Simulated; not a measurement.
Debugging a single point in a Gaussian basis of FH6NSSi2, SMILES N[Si](F)([SiH3])S (the DFT code, driven from Python).

`fh6nssi2.xyz`
```text
11

N    -0.18590    1.16540    1.31320
Si    0.01980    0.58360   -0.26410
F     1.06630    1.58350   -0.92070
Si    0.81070   -1.60550   -0.35560
S    -1.84960    0.87770   -1.25030
H     0.67660    1.41820    1.71120
H    -0.63760    2.12830    1.18760
H     1.02180   -2.04160   -1.75980
H    -0.27940   -2.51280    0.27960
H     2.00370   -1.79580    0.43990
H    -2.58110    0.14200   -0.36040
```

Run as a notebook:

```python
import dft as az
```

```python
fh6nssi2 = az.Crystal.molecule_from_extxyz('fh6nssi2.xyz')
```

```python
calculation = (
    fh6nssi2.calculation()
    .basis(gaussian='cc-pVDZ')  # atom-centred Gaussian functions
    .functional('pbe0')
)
trace = []
out = calculation.session().execute(on_event=trace.append)
r = out.report
```

    Traceback (most recent call last):
      File "<cell 3>", line 7, in <module>
        out = calculation.session().execute(on_event=trace.append)
              ^^^^^^^^^^^^^^^^^^^^^^^^^^^^^
    AttributeError: 'dft.Session' object has no attribute 'execute'

Find the fault and give the corrected session.

The fault: a session has to be planned before it's executed. The correction:

```diff
--- before
+++ after
@@
 trace = []
-out = calculation.session().execute(on_event=trace.append)
+out = calculation.session().plan().execute(on_event=trace.append)
 r = out.report
```

The cells in order, each with its output:

(earlier cells as before)

```python
calculation = (
    fh6nssi2.calculation()
    .basis(gaussian='cc-pVDZ')  # atom-centred Gaussian functions
    .functional('pbe0')
)
trace = []
out = calculation.session().plan().execute(on_event=trace.append)
r = out.report
```

```python
sorted(key for key in r if key.endswith('_ev'))
```

    ['free_energy_ev', 'reference_energy_ev']

```python
for event in trace:
    if event['event'] == 'mean_field_evaluation' and event['data']['evaluation'] <= 25:
        print('pass {evaluation:3d}  E = {energy_ev:.6f} eV  gradient {gradient_ev:.1e}'.format(**event['data']))

for key in ('converged', 'free_energy_ev', 'reference_energy_ev', 'n_frozen', 'n_occupied', 'n_virtual'):
    print(f'{key:22s} {r[key]}')
```

    pass   1  E = -30877.450939 eV  gradient 5.4e+01
    pass   2  E = -30872.168702 eV  gradient 7.2e+01
    pass   3  E = -30882.932700 eV  gradient 5.3e+00
    pass   4  E = -30882.997888 eV  gradient 2.4e+00
    pass   5  E = -30883.009860 eV  gradient 7.4e-01
    pass   6  E = -30883.009898 eV  gradient 7.4e-01
    pass   7  E = -30883.233244 eV  gradient 9.1e-01
    pass   8  E = -30883.235043 eV  gradient 3.7e-01
    pass   9  E = -30883.235316 eV  gradient 1.5e-01
    pass  10  E = -30883.235379 eV  gradient 3.1e-02
    pass  11  E = -30883.235386 eV  gradient 3.2e-02
    pass  12  E = -30883.235389 eV  gradient 4.4e-03
    pass  13  E = -30883.235389 eV  gradient 1.2e-03
    pass  14  E = -30883.235389 eV  gradient 2.1e-04
    pass  15  E = -30883.235389 eV  gradient 2.4e-04
    pass  16  E = -30883.235389 eV  gradient 5.3e-05
    pass  17  E = -30883.235389 eV  gradient 1.3e-05
    pass  18  E = -30883.235389 eV  gradient 1.4e-05
    converged              True
    free_energy_ev         -30883.235420030214
    reference_energy_ev    -30883.235420030214
    n_frozen               0
    n_occupied             [33, 33]
    n_virtual              [79, 79]

Reading the output:
- Total energies depend on the basis set; only differences at equal settings carry meaning.
- The geometry is a force-field or estimated start, not a minimum of this method, and the basis set is short of its limit.
- Early passes use coarser integrals and grids, so their energies can't be compared with the last.
- Wall time of the script: 4.1 s on 1 thread of AMD EPYC 9B14 (Zen 4), on a shared host, peak memory 0.31 GiB.
